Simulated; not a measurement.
# PdBrCl: the cost of one run

Computed with an electronic-structure code (DFT PBE+D3(BJ), scalar-relativistic, plane waves, PAW, unless a step's input says otherwise).

### 1 The starting structure

It takes space group P3m1 (No. 156, trigonal). Conventional cell: a = 3.236 Å, b = 3.236 Å, c = 21.038 Å, α = 90.00°, β = 90.00°, γ = 120.00°. Pd (site symmetry 3m) is surrounded by 3 Br at 2.41 Å and 3 Cl at 2.41 Å. Cl (site symmetry 3m) is surrounded by 3 Pd at 2.41 Å. Around Br (site symmetry 3m) lie 3 Pd at 2.41 Å.

As a file:

```
Pd Cl Br
1.0
     3.23560    0.00000    0.00000
    -1.61780    2.80211    0.00000
     0.00000    0.00000   21.03765
Pd Cl Br
1 1 1
Direct
  0.00000 0.00000 0.50000
  0.33333 0.66667 0.57220
  0.33333 0.66667 0.42780
```

Free-standing sheet.

### 2 Relaxing the sheet and its cell in the plane

Contents of input.yaml:

```yaml
crystal:
  lattice:
    - [3.23560184, 0.0, 0.0]
    - [-1.61780092, 2.80211339, 0.0]
    - [0.0, 0.0, 21.0376537199]
  atoms:
    - { symbol: Pd, position: [0.0, 0.0, 0.5] }
    - { symbol: Cl, position: [0.33333333, 0.66666667, 0.5721956393] }
    - { symbol: Br, position: [0.33333333, 0.66666667, 0.4278043607] }
basis:
  ecutwfc: 420.0
  fft_grid_basis: typed
kpoints:
  mp_grid: { grid: [12, 12, 1] }
hamiltonian:
  xc: pbe
  dispersion: d3bj
  pseudopotentials: { kind: paw }
scf:
  occupations: { method: gaussian, width: 0.05 }
output:
  forces: true
  eigenvalues: true
  stress: true
efield:
  axis: 3
  dipole_correction: true
  ramp_width: 0.04
relax:
  adjacent_minimum: "off"
  f_tol: 0.02
  max_steps: 60
  cell: { fix: [c, alpha, beta], stress_tol: 0.05 }
```

Run with:

```console
$ dft run input.yaml --threads 1 --pin off --max-ram 2211MiB --backend cpu --events-out ev --progress --plain --runs-dir out
```

Q: Estimate wall time and peak memory on 1 thread of Arm Neoverse V1, shared host.

About 90 s, with a peak of 0.43 GiB.
